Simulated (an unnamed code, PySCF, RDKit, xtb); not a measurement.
# CH4AlGe: a search for the lowest isomer, part 2 of 2

Only the formula CH4AlGe is given (odd number of electrons). Aim: find the structure of lowest free energy at 298.15 K, then its properties.

xtb, the unnamed code and PySCF; isolated molecules.

### Step 12. c373a at CCSD(T)/def2-SVP

input.yaml

```yaml
crystal:
  periodic: [false, false, false]
  atoms:
    - symbol: C
      position_ang: [-1.696932, -0.840343, 1.500057]
    - symbol: Al
      position_ang: [0.514039, 1.365447, -0.337200]
    - symbol: Ge
      position_ang: [0.086220, -0.959438, 0.532579]
    - symbol: H
      position_ang: [-2.203481, 0.131466, 1.407451]
    - symbol: H
      position_ang: [-2.367004, -1.620280, 1.104588]
    - symbol: H
      position_ang: [-1.519170, -1.044811, 2.567109]
    - symbol: H
      position_ang: [-0.491137, -0.247092, -0.925240]
basis:
  gaussian:
    orbitals: def2-SVP
correlation:
  method: ccsd_t
  frozen_orbitals: {Al: 5, C: 1, Ge: 9, H: 0}
magnetization:
  spin_polarized: true
  initial_magnetization: 1
scf:
  omitted_lower_state_checks: [cluster_reference]
```

On the command line:

```console
dft run input.yaml --threads 1 --pin off --max-ram 2610MiB --events-out events.jsonl --progress --plain --runs-dir runs
```

What it wrote, shortened:

```text
Warning: RAYON_NUM_THREADS=1 ignored (pool sized by the plan → 1); use --threads N
Functional definition: HF
  name "HF"
[...]
829 factors; integrals over basis functions are off by at most 1.2e-3 eV
[...]
mean field -64138.77389452 eV, -2357.0564658013 hartree, gradient 5.0e-6 eV, S^2 0.864740; 2 other end points of the search recorded, 0 dependent functions left out
15 core orbitals not correlated: weight in the atoms' cores, before any rotation towards them, 1.000 or more for the frozen orbitals, at most 0.000 for the correlated occupied ones
reference -64138.77389452 eV, -2357.0564658013 hartree; 13, 12 occupied and 56, 57 virtual orbitals, 829 factors
second order -11.11577790 eV of doubles, -0.00000000 eV of singles
cycle   1  -11.51097251 eV  change   -4.0e-1 eV  update   1.0e-1
[...]
cycle  14  -12.10329362 eV  change    1.5e-5 eV  update   1.4e-5
perturbative correction -0.41465746 eV, -0.0152383806 hartree
Total energy: -64151.29184560 eV, -2357.5164920186 hartree
Checks for a lower state left out: cluster_reference
```

Run time: 42 s. Hardware: 1 thread of AMD EPYC (Zen 3), shared host; peak memory 0.45 GiB.

The reference is strongly spin-contaminated for c859 (⟨S²⟩ 1.34), so the correlated energies there are unreliable.

### Step 13. Free energies and the winner

Energies in kcal/mol from c573; G adds the thermal terms to the CCSD(T)/def2-SVP energy. The columns left of the relaxed level are at the tight-binding geometries.

| label | SMILES | spin | GFN2-xTB | HF/STO-3G | r2SCAN-D4/def2-SVP | B3LYP-D3(BJ)/def2-SVP | HF/def2-SVP | MP2/def2-SVP | CCSD(T)/def2-SVP | G | share at equilibrium | T1 |
| --- | --- | --- | --- | --- | --- | --- | --- | --- | --- | --- | --- | --- |
| c573 | [CH3][Al][GeH] | doublet | 0.0 | 0.0 | 0.0 | 0.0 | 0.0 | 0.0 | 0.0 | 0.0 | 100.0 % | 0.015 |
| c373a | [CH3][Ge]1[H][Al]1 ‡ | doublet | 19.4 | 14.6 | 10.8 | 7.2 | 7.3 | 10.1 | 7.1 | 7.6 | < 0.1 % | 0.023 |
| c859 | [CH3][Ge][AlH] | doublet | 3.9 | 7.5 | 14.7 | 13.3 | 10.3 | 20.5 | 13.0 | 13.6 | < 0.1 % | 0.059 |

‡ marks the bonded skeleton alone, with all bonds drawn single: no Lewis structure was assigned that passes a check against the bond lengths.

Lowest found: c573, `[CH3][Al][GeH]`, a doublet of point group Cs. Bond lengths: C1–Al2 1.970 Å, Al2–Ge3 2.382 Å, C1–H4 1.103 Å, C1–H5 1.104 Å, C1–H6 1.104 Å, Ge3–H7 1.716 Å. Angles: C1–Al2–Ge3 162.3°, Al2–C1–H4 111.5°, Al2–C1–H5 110.8°, Al2–C1–H6 110.8°, Al2–Ge3–H7 56.5°, H4–C1–H5 107.9°, H4–C1–H6 107.9°, H5–C1–H6 107.8°.

```xyz
7

C    -0.9443    0.1454   -0.3576
Al    0.8326    0.0919    0.4914
Ge    2.7298    0.6473    1.8203
H    -1.0985   -0.7171   -1.0277
H    -1.7434    0.1301    0.4037
H    -1.0658    1.0651   -0.9557
H     1.3018    1.5977    1.7643
```

### Step 14. Density, orbitals and dipole (PBE0/def2-TZVPD)

input.yaml

```yaml
crystal:
  periodic: [false, false, false]
  atoms:
    - {symbol: C, position_ang: [-0.944324, 0.145410, -0.357589]}
    - {symbol: Al, position_ang: [0.832588, 0.091936, 0.491399]}
    - {symbol: Ge, position_ang: [2.729777, 0.647263, 1.820296]}
    - {symbol: H, position_ang: [-1.098498, -0.717148, -1.027692]}
    - {symbol: H, position_ang: [-1.743352, 0.130121, 0.403718]}
    - {symbol: H, position_ang: [-1.065807, 1.065083, -0.955681]}
    - {symbol: H, position_ang: [1.301816, 1.597744, 1.764330]}
basis:
  gaussian:
    orbitals: def2-TZVPD
magnetization:
  spin_polarized: true
  initial_magnetization: 1
hamiltonian:
  xc: pbe0
output: {forces: true, orbitals: {seedname: orbitals}}
```

On the command line:

```console
dft run input.yaml --threads 1 --pin off --max-ram 2610MiB --events-out events.jsonl --progress --plain --runs-dir runs
```

What it wrote, shortened:

```text
Warning: RAYON_NUM_THREADS=1 ignored (pool sized by the plan → 1); use --threads N
Functional definition: PBE0
  name "PBE0"
[...]
1098 factors; their error is unknown
[...]
mean field -64205.28742543 eV, -2359.5007929776 hartree, gradient 3.0e-5 eV, S^2 0.754832; 0 other end points of the search recorded, 0 dependent functions left out
[...]
reference -64205.28746081 eV, -2359.5007942777 hartree; 28, 27 occupied and 142, 143 virtual orbitals, 1098 factors
[...]
Atom 2 at     2.729777     0.647263     1.820296 Å, force    -0.197555    -0.000002    -0.098443 eV/Å
Atom 3 at    -1.098498    -0.717148    -1.027692 Å, force     0.051104     0.239347     0.190106 eV/Å
Atom 4 at    -1.743352     0.130121     0.403718 Å, force     0.233043     0.003391    -0.206997 eV/Å
Atom 5 at    -1.065807     1.065083    -0.955681 Å, force     0.044667    -0.256693     0.171238 eV/Å
Atom 6 at     1.301816     1.597744     1.764330 Å, force     0.049952    -0.139826    -0.071611 eV/Å
Dipole moment:    -0.388084    -0.153508    -0.299381 e Å
```

Run time: 30 s. Hardware: 1 thread of AMD EPYC (Zen 3), shared host; peak memory 0.46 GiB.

### Step 15. Frequencies after a tight-binding relaxation (GFN2-xTB)

start.xyz

```xyz
7
c573
C     -0.944324     0.145410    -0.357589
Al     0.832588     0.091936     0.491399
Ge     2.729777     0.647263     1.820296
H     -1.098498    -0.717148    -1.027692
H     -1.743352     0.130121     0.403718
H     -1.065807     1.065083    -0.955681
H      1.301816     1.597744     1.764330
```

On the command line:

```console
xtb start.xyz --gfn 2 --ohess tight --uhf 1
```

What it wrote, shortened:

```text
[...]
         ::                     SUMMARY                     ::
         :::::::::::::::::::::::::::::::::::::::::::::::::::::
         :: total energy              -7.100481229545 Eh    ::
         :: gradient norm              0.000084635269 Eh/a0 ::
         :: HOMO-LUMO gap              1.755250907121 eV    ::
         ::.................................................::
         :: SCC energy                -7.166470001079 Eh    ::
         :: -> isotropic ES            0.007616033755 Eh    ::
         :: -> anisotropic ES          0.001498812728 Eh    ::
         :: -> anisotropic XC         -0.009392595281 Eh    ::
         :: -> dispersion             -0.003357632293 Eh    ::
         :: repulsion energy           0.065988771534 Eh    ::
         :: add. restraining           0.000000000000 Eh    ::
         :: total charge               0.000000000000 e     ::
         :::::::::::::::::::::::::::::::::::::::::::::::::::::
[...]
          | TOTAL ENERGY               -7.100481229469 Eh   |
          | TOTAL ENTHALPY             -7.056169205563 Eh   |
          | TOTAL FREE ENERGY          -7.091860934371 Eh   |
          | GRADIENT NORM               0.000084624896 Eh/α |
[...]
```

### Step 16. Electronic excitations (TD-CAM-B3LYP/def2-SVPD)

input.py

```python
from pyscf import gto, dft, tdscf

system = gto.M(
    atom='''
C       -0.944324       0.145410      -0.357589
Al       0.832588       0.091936       0.491399
Ge       2.729777       0.647263       1.820296
H       -1.098498      -0.717148      -1.027692
H       -1.743352       0.130121       0.403718
H       -1.065807       1.065083      -0.955681
H        1.301816       1.597744       1.764330
''',
    max_memory=1860,
    verbose=3,
    spin=1,
    basis='def2-svpd',
)

mf = dft.UKS(system)
mf.xc = 'cam-b3lyp'
mf = mf.density_fit(auxbasis='def2-universal-jkfit')
mf.grids.level = 2
mf.max_cycle = 100
mf.kernel()
if not mf.converged:
    mf = mf.newton().run(mf.mo_coeff, mf.mo_occ)

e_final = mf.e_tot
print('E = %.10f Eh' % e_final)

td = mf.TDA()
td.nstates = 5
td.kernel()
td.analyze()
roots = td.e * 27.211386
osc = td.oscillator_strength()
print('state   eV      nm      f')
for i, (w, f) in enumerate(zip(roots, osc), 1):
    print('%3d %9.4f %8.1f %9.5f' % (i, w, 1239.842 / w, f))
```

On the command line:

```console
OMP_NUM_THREADS=1 python input.py
```

What it wrote:

```text
WARN: HOMO -0.149418215131191 >= LUMO -0.149418215131191

converged SCF energy = -2359.62888260033  <S^2> = 0.75299167  2S+1 = 2.0029894
E = -2359.6288826003 Eh
Excitation energies (eV)
[1.79709706 2.528884   2.89794576 3.17545298 3.39793789]

** Excitation energies and oscillator strengths **
state   eV      nm      f
  1    1.7971    689.9   0.00049
  2    2.5289    490.3   0.01310
  3    2.8979    427.8   0.00432
  4    3.1755    390.4   0.01210
  5    3.3979    364.9   0.00306
```

The roots found:

| excited state | energy (eV) | strength |
| --- | --- | --- |
| 1 | 1.797 | 0.0005 |
| 2 | 2.529 | 0.0131 |
| 3 | 2.898 | 0.0043 |
| 4 | 3.175 | 0.0121 |
| 5 | 3.398 | 0.0031 |

### Step 17. The cation at the same geometry (PBE0/def2-TZVPD)

input.yaml, as its differences from that of step 14:

```diff
@@ -11,9 +11,4 @@
 basis:
-  gaussian:
-    orbitals: def2-TZVPD
-magnetization:
-  spin_polarized: true
-  initial_magnetization: 1
-hamiltonian:
-  xc: pbe0
-output: {forces: true, orbitals: {seedname: orbitals}}
+  gaussian: {orbitals: def2-TZVPD}
+hamiltonian: {xc: pbe0}
+total_charge: 1
```

On the command line:

```console
dft run input.yaml --threads 1 --pin off --max-ram 2610MiB --events-out events.jsonl --progress --plain --runs-dir runs
```

What it wrote, shortened:

```text
Warning: RAYON_NUM_THREADS=1 ignored (pool sized by the plan → 1); use --threads N
Functional definition: PBE0
  name "PBE0"
[...]
1098 factors; their error is unknown
[...]
mean field -64197.96784164 eV, -2359.2318032347 hartree, gradient 4.8e-5 eV, S^2 0.000000; 0 other end points of the search recorded, 0 dependent functions left out
reference -64197.96787209 eV, -2359.2318043539 hartree; 27, 27 occupied and 143, 143 virtual orbitals, 1098 factors
Total energy: -64197.96787209 eV, -2359.2318043539 hartree
```

It took 12 s on 1 thread of AMD EPYC (Zen 3), shared host; peak memory 0.43 GiB.

Difference from the parent: 7.32 eV. Only this spin of the product was run; a higher spin can lie lower.

### Step 18. The anion at the same geometry (PBE0/def2-TZVPD)

input.yaml, as its differences from that of step 17:

```diff
@@ -11,4 +11,8 @@
 basis:
-  gaussian: {orbitals: def2-TZVPD}
-hamiltonian: {xc: pbe0}
-total_charge: 1
+  gaussian:
+    orbitals: def2-TZVPD
+scf:
+  lower_state_search: off
+hamiltonian:
+  xc: pbe0
+total_charge: -1
```

On the command line:

```console
dft run input.yaml --threads 1 --pin off --max-ram 2610MiB --events-out events.jsonl --progress --plain --runs-dir runs
```

What it wrote, shortened:

```text
Warning: RAYON_NUM_THREADS=1 ignored (pool sized by the plan → 1); use --threads N
Functional definition: PBE0
  name "PBE0"
[...]
1098 factors; their error is unknown
[...]
mean field -64206.39444020 eV, -2359.5414750200 hartree, gradient 1.6e-6 eV, S^2 0.000000; 0 other end points of the search recorded, 0 dependent functions left out
reference -64206.39448369 eV, -2359.5414766183 hartree; 28, 28 occupied and 142, 142 virtual orbitals, 1098 factors
Total energy: -64206.39448369 eV, -2359.5414766183 hartree
Checks for a lower state left out: stability, starts, cluster_reference, orbital_swaps, neighbouring_geometries, increment
```

It took 9.6 s on 1 thread of AMD EPYC (Zen 3), shared host; peak memory 0.43 GiB.

Parent less the species with the added electron: 1.11 eV.

### Step 19. The quartet at the same geometry (PBE0/def2-TZVPD)

input.yaml, as its differences from that of step 18:

```diff
@@ -11,8 +11,4 @@
 basis:
-  gaussian:
-    orbitals: def2-TZVPD
-scf:
-  lower_state_search: off
-hamiltonian:
-  xc: pbe0
-total_charge: -1
+  gaussian: {orbitals: def2-TZVPD}
+magnetization: {spin_polarized: true, initial_magnetization: 3}
+hamiltonian: {xc: {name: PBE0}}
```

On the command line:

```console
dft run input.yaml --threads 1 --pin off --max-ram 2610MiB --events-out events.jsonl --progress --plain --runs-dir runs
```

What it wrote, shortened:

```text
Warning: RAYON_NUM_THREADS=1 ignored (pool sized by the plan → 1); use --threads N
Functional definition: PBE0
  name "PBE0"
[...]
1098 factors; their error is unknown
[...]
mean field -64202.60577730 eV, -2359.4022442267 hartree, gradient 8.1e-6 eV, S^2 3.757485; 4 other end points of the search recorded, 0 dependent functions left out
reference -64202.60582907 eV, -2359.4022461290 hartree; 29, 26 occupied and 141, 144 virtual orbitals, 1098 factors
Total energy: -64202.60582907 eV, -2359.4022461290 hartree
```

Wall time 32 s (1 thread of AMD EPYC (Zen 3), shared host); peak memory 0.47 GiB.

It lies 2.68 eV above the doublet.

### Step 20. Stability of the SCF solution (PBE0/def2-SVP)

job.py

```python
from pyscf import gto, dft

system = gto.Mole()
system.atom = [
    ('C', (-0.944324, 0.145410, -0.357589)),
    ('Al', (0.832588, 0.091936, 0.491399)),
    ('Ge', (2.729777, 0.647263, 1.820296)),
    ('H', (-1.098498, -0.717148, -1.027692)),
    ('H', (-1.743352, 0.130121, 0.403718)),
    ('H', (-1.065807, 1.065083, -0.955681)),
    ('H', (1.301816, 1.597744, 1.764330)),
]
system.verbose = 3
system.charge = 0
system.max_memory = 1860
system.spin = 1
system.basis = 'def2-svp'
system.build()

mf = dft.UKS(system, xc='pbe0')
mf = mf.density_fit(auxbasis='def2-universal-jkfit')
mf.grids.level = 3
mf.max_cycle = 100
mf.kernel()
if not mf.converged:
    mf = mf.newton().run(mf.mo_coeff, mf.mo_occ)

etot = mf.e_tot
print('Final energy', etot)
mo_i, mo_e, stable_i, stable_e = mf.stability(internal=True, external=True, return_status=True)
print('stable: internal', stable_i, 'external', stable_e)
```

On the command line:

```console
OMP_NUM_THREADS=1 python job.py
```

What it wrote:

```text
WARN: HOMO -0.163066077610755 >= LUMO -0.163066077610755

converged SCF energy = -2359.11019375097  <S^2> = 0.75355425  2S+1 = 2.0035511
Final energy -2359.1101937509716
<class 'pyscf.df.df_jk.DFUKS'> wavefunction is stable in the internal stability analysis
<class 'pyscf.df.df_jk.DFUKS'> wavefunction is stable in the real -> complex stability analysis
<class 'pyscf.df.df_jk.DFUKS'> wavefunction has an UHF/UKS -> GHF/GKS instability
stable: internal True external False
```

The stability test raises a flag; for an open shell a flag towards a general spinor solution can be the free rotation of the spin.

### Step 21. What came out

What follows sums up all 2 parts.

| quantity | value |
| --- | --- |
| lowest structure found | [CH3][Al][GeH], doublet, Cs |
| next finalist | [CH3][Ge]1[H][Al]1 ‡, doublet, 7.6 kcal/mol higher in G |
| share at equilibrium, among the finalists | 100.0 % |
| funnel | 65 starts, 20 minima at GFN2-xTB, 11 screening runs, 5 rescued, 4 relaxed, 3 ranked |
| harmonic wavenumbers, lowest and highest (B3LYP-D3(BJ)/def2-SVP) | 65 and 3112 cm⁻¹ |
| rotational constants, same geometry | 2.425, 0.05723, 0.05651 cm⁻¹ |
| dipole moment (PBE0/def2-TZVPD) | 2.47 D |
| HOMO energy (highest over α and β) (PBE0/def2-TZVPD) | -5.42 eV |
| LUMO energy (lowest over α and β) (PBE0/def2-TZVPD) | -2.68 eV |
| lowest excitation (TD-CAM-B3LYP/def2-SVPD) | 1.80 eV (f = 0.000) |
| strongest of the states computed, same level | 2.53 eV (f = 0.013) |
| vertical ionisation energy (to the singlet cation) | 7.32 eV |
| vertical electron affinity | 1.11 eV |
| vertical quartet less doublet | +2.68 eV |

What this shows: The lowest structure found is `[CH3][Al][GeH]`. Among the finalists first place is clear (7.6 kcal/mol); structures outside the list aren't covered. HF/STO-3G, r2SCAN-D4/def2-SVP, B3LYP-D3(BJ)/def2-SVP, HF/def2-SVP and MP2/def2-SVP already put its bonding pattern lowest among the structures in one piece; GFN2-xTB favours the doublet [AlH2][CH2][Ge] (c652a, not a finalist). A large T1 diagnostic among the finalists warns that one reference determinant may not suffice. It concerns: the finalist [CH3][Ge][AlH] (doublet). One minimum inside the window was never screened. The stability test raises a flag; for an open shell a flag towards a general spinor solution can be the free rotation of the spin. Lowest found is not proven lowest: the search is finite, and each finalist counts with one conformer. Patterns outside the rules of the enumeration were met only by chance.

‡ marks the bonded skeleton alone, with all bonds drawn single: no Lewis structure was assigned that passes a check against the bond lengths.
